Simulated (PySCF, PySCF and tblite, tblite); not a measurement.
# C₇H₈FN: conformers and averaged spectra, part 3 of 3

PySCF and tblite. Atoms count from 0. The steps go on from the part before.

## Step 10: Shieldings, conformer 1: B97-2/pcSseg-1 in dimethylsulfoxide

Job settings and geometry (Å):

```
{"job": {"xc": "B97-2", "basis": "pcSseg-1", "solvent": "dimethylsulfoxide", "kind": "nmr", "pop": false}, "charge": 0, "multiplicity": 1}
N     -2.654100     0.338700     0.405200
C     -1.856100    -0.479400    -0.488800
C     -0.370700    -0.248100    -0.249300
C      0.293900     0.768500    -0.972800
C      1.650000     0.996300    -0.728900
C      2.326100     0.235700     0.203600
F      3.633300     0.468800     0.421200
C      1.687000    -0.752500     0.932100
C      0.329400    -0.999600     0.703000
H     -2.406400     0.142000     1.375600
H     -2.425000     1.318500     0.253500
H     -2.114400    -0.272500    -1.520400
H     -2.094300    -1.540000    -0.306100
H     -0.230900     1.361500    -1.702900
H      2.176600     1.779200    -1.283200
H      2.229600    -1.335700     1.673200
H     -0.181100    -1.769200     1.275100
```

Log:

```text
coarse grid: 14712 points
cycle   1  E = -425.8541589752  dE =  1.347e+00  |g| = 5.651e-01  |ddm| = 3.952e+00
cycle   2  E = -425.8240883913  dE =  3.007e-02  |g| = 7.170e-01  |ddm| = 1.069e+00
cycle   3  E = -425.9170175910  dE = -9.293e-02  |g| = 8.578e-02  |ddm| = 5.873e-01
cycle   4  E = -425.9185262717  dE = -1.509e-03  |g| = 3.433e-02  |ddm| = 9.591e-02
cycle   5  E = -425.9187995411  dE = -2.733e-04  |g| = 1.092e-02  |ddm| = 3.573e-02
cycle   6  E = -425.9188276341  dE = -2.809e-05  |g| = 2.865e-03  |ddm| = 1.192e-02
cycle   7  E = -425.9188296271  dE = -1.993e-06  |g| = 5.610e-04  |ddm| = 3.295e-03
final grid: 144032 points
cycle   8  E = -425.9622477230  dE = -7.871e-05  |g| = 6.250e-03  |ddm| = 5.614e-02
cycle   9  E = -425.9622428259  dE =  4.897e-06  |g| = 8.495e-03  |ddm| = 1.082e-02
cycle  10  E = -425.9622529479  dE = -1.012e-05  |g| = 5.952e-04  |ddm| = 6.991e-03
cycle  11  E = -425.9622530091  dE = -6.121e-08  |g| = 2.649e-04  |ddm| = 6.851e-04
cycle  12  E = -425.9622530256  dE = -1.647e-08  |g| = 9.163e-05  |ddm| = 2.938e-04
cycle  13  E = -425.9622530279  dE = -2.243e-09  |g| = 1.327e-05  |ddm| = 9.925e-05
cycle  14  E = -425.9622530279  dE = -4.138e-11  |g| = 4.467e-06  |ddm| = 1.645e-05
converged SCF energy = -425.9622530279

GIAO shielding tensors (ppm)
atom      isotropic    diamagn.    paramagn.     s11        s22        s33       span
  0 N      207.572     319.706    -112.134    181.230    211.495    229.992     48.762
  1 C      134.218     243.612    -109.394    119.943    129.095    153.615     33.673
  2 C       34.101     262.442    -228.341    -52.578    -17.881    172.760    225.338
  3 C       50.230     253.211    -202.981    -51.403     39.143    162.949    214.352
  4 C       64.982     256.542    -191.560    -17.898     46.251    166.592    184.490
  5 C       20.237     256.571    -236.334    -60.970     37.533     84.147    145.116
  6 F      302.431     478.877    -176.446    232.472    313.300    361.522    129.050
  7 C       65.088     256.691    -191.603    -17.764     46.104    166.923    184.687
  8 C       52.001     253.198    -201.197    -46.836     39.932    162.908    209.744
  9 H       30.614      32.657      -2.043     24.452     29.384     38.005     13.553
 10 H       30.751      32.767      -2.016     24.535     29.531     38.186     13.651
 11 H       28.158      30.119      -1.961     24.221     27.721     32.533      8.312
 12 H       27.839      29.781      -1.943     23.891     27.375     32.250      8.359
 13 H       23.851      33.487      -9.636     20.564     22.885     28.103      7.538
 14 H       24.104      29.359      -5.256     20.389     25.078     26.844      6.456
 15 H       24.146      29.648      -5.502     20.540     25.011     26.887      6.347
 16 H       23.840      33.227      -9.387     20.325     23.253     27.942      7.617
```

Run time: 20 s. Hardware: 1 thread of Intel Xeon 6975P-C, shared host; peak memory 1.1 GiB.

This run: HOMO -6.38 eV, LUMO -0.57 eV; dipole 0.69 D.

The input is unsound on purpose (geometries not relaxed beyond the force field), so these values are not to be used.

## Step 11: Single-point energy, conformer 1: B3LYP/def2-SVP in dimethylsulfoxide

Changed since step 10:

```diff
@@ -1,2 +1,2 @@
-{"job": {"xc": "B97-2", "basis": "pcSseg-1", "solvent": "dimethylsulfoxide", "kind": "nmr", "pop": false}, "charge": 0, "multiplicity": 1}
+{"job": {"xc": "B3LYP", "basis": "def2-SVP", "solvent": "dimethylsulfoxide", "kind": "sp"}, "charge": 0, "multiplicity": 1}
 N     -2.654100     0.338700     0.405200
```

Log:

```text
coarse grid: 14712 points
cycle   1  E = -425.6935733742  dE =  1.269e+00  |g| = 5.931e-01  |ddm| = 5.051e+00
cycle   2  E = -425.6518904844  dE =  4.168e-02  |g| = 7.659e-01  |ddm| = 1.330e+00
cycle   3  E = -425.7654841412  dE = -1.136e-01  |g| = 9.351e-02  |ddm| = 7.438e-01
cycle   4  E = -425.7674216494  dE = -1.938e-03  |g| = 3.516e-02  |ddm| = 1.261e-01
cycle   5  E = -425.7677123253  dE = -2.907e-04  |g| = 1.218e-02  |ddm| = 4.434e-02
cycle   6  E = -425.7677490743  dE = -3.675e-05  |g| = 2.793e-03  |ddm| = 1.537e-02
cycle   7  E = -425.7677510085  dE = -1.934e-06  |g| = 5.598e-04  |ddm| = 3.758e-03
final grid: 144032 points
cycle   8  E = -425.8405854907  dE = -4.285e-05  |g| = 7.331e-03  |ddm| = 5.234e-02
cycle   9  E = -425.8405766127  dE =  8.878e-06  |g| = 1.021e-02  |ddm| = 1.751e-02
cycle  10  E = -425.8405972308  dE = -2.062e-05  |g| = 8.469e-04  |ddm| = 1.059e-02
cycle  11  E = -425.8405973786  dE = -1.477e-07  |g| = 1.249e-04  |ddm| = 1.006e-03
cycle  12  E = -425.8405973811  dE = -2.557e-09  |g| = 5.635e-05  |ddm| = 1.522e-04
cycle  13  E = -425.8405973818  dE = -7.205e-10  |g| = 1.685e-05  |ddm| = 7.055e-05
converged SCF energy = -425.8405973818
```

Wall time 7.7 s (1 thread of Intel Xeon 6975P-C, shared host); peak memory 0.77 GiB.

This run: HOMO -6.16 eV, LUMO -0.52 eV; dipole 0.71 D.

The input is unsound on purpose (geometries not relaxed beyond the force field), so these values are not to be used.

## Step 12: Shieldings, conformer 2: B97-2/pcSseg-1 in dimethylsulfoxide

Job settings and geometry (Å):

```
{"job": {"xc": "B97-2", "basis": "pcSseg-1", "solvent": "dimethylsulfoxide", "kind": "nmr", "pop": false}, "charge": 0, "multiplicity": 1}
N      2.535500    -0.738400    -0.302100
C      1.825700     0.283600     0.469700
C      0.344300     0.155000     0.329900
C     -0.337300    -0.971000     0.798100
C     -1.721500    -1.096800     0.677700
C     -2.439500    -0.076500     0.050800
F     -3.762300    -0.183300    -0.082100
C     -1.785000     1.061700    -0.426700
C     -0.401500     1.171900    -0.294800
H      3.524500    -0.561400    -0.254800
H      2.255100    -0.642200    -1.281200
H      2.164500     1.269300     0.164400
H      2.087800     0.178300     1.548700
H      0.231000    -1.781200     1.277800
H     -2.244600    -1.964500     1.039100
H     -2.373800     1.840000    -0.898300
H      0.090000     2.067400    -0.676000
```

Log:

```text
coarse grid: 14712 points
cycle   1  E = -425.8530712897  dE =  1.357e+00  |g| = 5.686e-01  |ddm| = 3.977e+00
cycle   2  E = -425.8189895499  dE =  3.408e-02  |g| = 7.280e-01  |ddm| = 1.060e+00
cycle   3  E = -425.9171099770  dE = -9.812e-02  |g| = 8.559e-02  |ddm| = 5.932e-01
cycle   4  E = -425.9186331572  dE = -1.523e-03  |g| = 3.648e-02  |ddm| = 9.701e-02
cycle   5  E = -425.9189526048  dE = -3.194e-04  |g| = 1.070e-02  |ddm| = 3.773e-02
cycle   6  E = -425.9189796414  dE = -2.704e-05  |g| = 2.637e-03  |ddm| = 1.225e-02
cycle   7  E = -425.9189813359  dE = -1.694e-06  |g| = 5.225e-04  |ddm| = 3.061e-03
final grid: 144032 points
cycle   8  E = -425.9611811340  dE = -7.237e-05  |g| = 6.825e-03  |ddm| = 4.980e-02
cycle   9  E = -425.9611750470  dE =  6.087e-06  |g| = 9.434e-03  |ddm| = 1.185e-02
cycle  10  E = -425.9611873859  dE = -1.234e-05  |g| = 5.353e-04  |ddm| = 7.562e-03
cycle  11  E = -425.9611874361  dE = -5.028e-08  |g| = 2.465e-04  |ddm| = 6.501e-04
cycle  12  E = -425.9611874502  dE = -1.404e-08  |g| = 9.189e-05  |ddm| = 2.780e-04
cycle  13  E = -425.9611874525  dE = -2.331e-09  |g| = 9.497e-06  |ddm| = 9.676e-05
cycle  14  E = -425.9611874525  dE = -1.569e-11  |g| = 4.563e-06  |ddm| = 1.282e-05
converged SCF energy = -425.9611874525

GIAO shielding tensors (ppm)
atom      isotropic    diamagn.    paramagn.     s11        s22        s33       span
  0 N      222.338     315.756     -93.418    183.048    221.684    262.281     79.233
  1 C      135.879     242.108    -106.229    123.924    134.833    148.880     24.956
  2 C       42.595     260.068    -217.472    -49.416      3.266    173.937    223.353
  3 C       49.645     251.770    -202.125    -52.164     32.281    168.817    220.981
  4 C       65.471     256.103    -190.632    -18.795     48.282    166.928    185.723
  5 C       15.919     257.216    -241.297    -71.205     33.695     85.266    156.471
  6 F      299.222     478.089    -178.867    228.057    296.618    372.991    144.934
  7 C       65.169     255.920    -190.751    -18.241     48.469    165.280    183.521
  8 C       48.978     252.307    -203.329    -51.317     40.553    157.699    209.015
  9 H       30.562      28.854       1.708     23.717     26.012     41.956     18.238
 10 H       30.844      31.729      -0.885     24.455     30.214     37.864     13.408
 11 H       27.673      31.178      -3.505     22.391     27.524     33.104     10.713
 12 H       27.439      28.478      -1.039     24.312     26.088     31.917      7.605
 13 H       23.418      31.594      -8.175     19.370     22.940     27.946      8.577
 14 H       24.249      29.557      -5.308     20.745     24.820     27.183      6.438
 15 H       24.284      29.421      -5.137     20.709     25.039     27.103      6.394
 16 H       23.821      32.663      -8.842     20.269     23.598     27.596      7.328
```

Wall time 20 s (1 thread of Intel Xeon 6975P-C, shared host); peak memory 1.1 GiB.

This run: HOMO -6.61 eV, LUMO -0.53 eV; dipole 3.16 D.

The input is unsound on purpose (geometries not relaxed beyond the force field), so these values are not to be used.

## Step 13: Single-point energy, conformer 2: B3LYP/def2-SVP in dimethylsulfoxide

Changed since step 12:

```diff
@@ -1,2 +1,2 @@
-{"job": {"xc": "B97-2", "basis": "pcSseg-1", "solvent": "dimethylsulfoxide", "kind": "nmr", "pop": false}, "charge": 0, "multiplicity": 1}
+{"job": {"xc": "B3LYP", "basis": "def2-SVP", "solvent": "dimethylsulfoxide", "kind": "sp"}, "charge": 0, "multiplicity": 1}
 N      2.535500    -0.738400    -0.302100
```

Log:

```text
coarse grid: 14712 points
cycle   1  E = -425.6931834391  dE =  1.279e+00  |g| = 5.966e-01  |ddm| = 5.067e+00
cycle   2  E = -425.6467387513  dE =  4.644e-02  |g| = 7.783e-01  |ddm| = 1.383e+00
cycle   3  E = -425.7664420564  dE = -1.197e-01  |g| = 9.305e-02  |ddm| = 7.831e-01
cycle   4  E = -425.7683773037  dE = -1.935e-03  |g| = 3.741e-02  |ddm| = 1.282e-01
cycle   5  E = -425.7687170056  dE = -3.397e-04  |g| = 1.197e-02  |ddm| = 4.756e-02
cycle   6  E = -425.7687526247  dE = -3.562e-05  |g| = 2.536e-03  |ddm| = 1.592e-02
cycle   7  E = -425.7687542253  dE = -1.601e-06  |g| = 4.972e-04  |ddm| = 3.468e-03
final grid: 144032 points
cycle   8  E = -425.8401617425  dE = -4.155e-05  |g| = 6.586e-03  |ddm| = 4.618e-02
cycle   9  E = -425.8401551510  dE =  6.591e-06  |g| = 8.933e-03  |ddm| = 1.597e-02
cycle  10  E = -425.8401718048  dE = -1.665e-05  |g| = 8.704e-04  |ddm| = 9.526e-03
cycle  11  E = -425.8401719580  dE = -1.532e-07  |g| = 1.220e-04  |ddm| = 1.039e-03
cycle  12  E = -425.8401719601  dE = -2.070e-09  |g| = 7.128e-05  |ddm| = 1.816e-04
cycle  13  E = -425.8401719613  dE = -1.222e-09  |g| = 2.039e-05  |ddm| = 9.440e-05
cycle  14  E = -425.8401719614  dE = -1.023e-10  |g| = 5.965e-06  |ddm| = 2.707e-05
converged SCF energy = -425.8401719614
```

Run time: 8.3 s. Hardware: 1 thread of Intel Xeon 6975P-C, shared host; peak memory 0.78 GiB.

In short: HOMO -6.38 eV, LUMO -0.48 eV; dipole 2.95 D.

The input is unsound on purpose (geometries not relaxed beyond the force field), so these values are not to be used.

## Step 14: The ensemble: properties at B97-2/pcSseg-1 in dimethylsulfoxide (faulty)

Job settings and geometry (Å):

```
{"job": {"study": "conf", "smiles": "NCc1ccc(F)cc1", "search": {"seed": 7124, "n_embed": 90, "ff_keep": 18, "window": 3.0, "nmax": 6, "temps": [250, 273.15, 298.15, 323.15, 373.15], "t_ref": 298.15, "order": 0.0005}, "level": {"nmr": {"xc": "B97-2", "basis": "pcSseg-1", "solvent": "dimethylsulfoxide"}, "sp": {"xc": "B3LYP", "basis": "def2-SVP", "solvent": "dimethylsulfoxide"}, "alter": {"geometry": "force_field"}, "change": "geometries not relaxed beyond the force field", "top": 3}, "kind": "conf"}, "charge": 0, "multiplicity": 1}
N      2.535500    -0.738400    -0.302100
C      1.825700     0.283600     0.469700
C      0.344300     0.155000     0.329900
C     -0.337300    -0.971000     0.798100
C     -1.721500    -1.096800     0.677700
C     -2.439500    -0.076500     0.050800
F     -3.762300    -0.183300    -0.082100
C     -1.785000     1.061700    -0.426700
C     -0.401500     1.171900    -0.294800
H      3.524500    -0.561400    -0.254800
H      2.255100    -0.642200    -1.281200
H      2.164500     1.269300     0.164400
H      2.087800     0.178300     1.548700
H      0.231000    -1.781200     1.277800
H     -2.244600    -1.964500     1.039100
H     -2.373800     1.840000    -0.898300
H      0.090000     2.067400    -0.676000
```

Log:

```text
conformer  sym    E(xTB)   E(DFT)   G(298.15 K)  weight  dipole/D
    1     Cs      0.000    0.000    0.059   0.4753    0.710
    2     C1      1.169    0.533    0.000   0.5248    2.953

mean shielding (ppm) by class
class atoms           250 K   273.15 K   298.15 K   323.15 K   373.15 K
  0 N  0            214.875    215.107     215.32    215.504    215.805
  1 C  1            135.039    135.065    135.089     135.11    135.144
  2 C  2             38.302     38.435     38.558     38.664     38.837
  3 C  3,8           50.223     50.195     50.169     50.146      50.11
  4 C  4,7           65.176     65.181     65.185     65.188     65.194
  5 C  5             18.101     18.034     17.971     17.917     17.829
  6 F  6            300.844    300.794    300.747    300.707    300.642
  7 H  9,10          30.693     30.693     30.693     30.693     30.694
  8 H  11,12          27.78     27.773     27.766     27.761     27.752
  9 H  13,16         23.734      23.73     23.727     23.724      23.72
 10 H  14,15         24.195     24.197     24.199     24.201     24.204
```

The input of this level is altered on purpose: geometries not relaxed beyond the force field. Its averages are a test of that setting.

Against the first level, at 298 K (shieldings, ppm; largest changes first):

```
   atoms  B97-2/pcSseg-1 in dimethylsulfoxide  B97-2/pcSseg-1 in dimethylsulfoxide (faulty)  change
      N0                                223.4                                         215.3    -8.1
  C3, C8                                 54.3                                          50.2    -4.2
      C2                                 42.0                                          38.6    -3.4
  C4, C7                                 67.9                                          65.2    -2.7
      F6                                299.9                                         300.7    +0.9
      C1                                135.5                                         135.1    -0.4
      C5                                 18.1                                          18.0    -0.2
H14, H15                                24.34                                         24.20   -0.14
H11, H12                                27.64                                         27.77   +0.12
H13, H16                                23.83                                         23.73   -0.11
```

Weights: from B3LYP/def2-SVP in dimethylsulfoxide energies 1: 32 %, 2: 68 %; from B3LYP/def2-SVP in dimethylsulfoxide energies 1: 48 %, 2: 52 % (with a dispersion term where the level has one and the same thermal terms, so they don't follow from the SCF energies alone).

## Step 15: What came out

What follows sums up all 3 parts.

| quantity | value |
| --- | --- |
| conformers | 2; the first in weight is no. 2 (C1), 68 % at 298 K |
| root-mean-square dipole | 2.85 D |
| averaged ¹³C shifts (B97-2/pcSseg-1 in dimethylsulfoxide) | 169.0, 145.1, 132.8, 119.2, 51.6 ppm |
| averaged ¹H shifts (B97-2/pcSseg-1 in dimethylsulfoxide) | 7.96, 7.46, 4.16, 1.17 ppm |

In words: At 298 K conformer 2 holds 68 % of the ensemble (68 % at 250 K, 68 % at 373 K). It is not the lowest in DFT energy (no. 1 is): its mirror image counts too, which doubles its weight. Among conformers over 5 %, H11, H12 differ by 0.45 ppm, while the average moves by 0.00 ppm from 250 to 373 K. Protons on O, N, S or Se exchange and bind to solvent, so their values hold for the lone molecule only. The level with a deliberate fault (geometries not relaxed beyond the force field) differs from the sound values by up to 8.1 ppm.
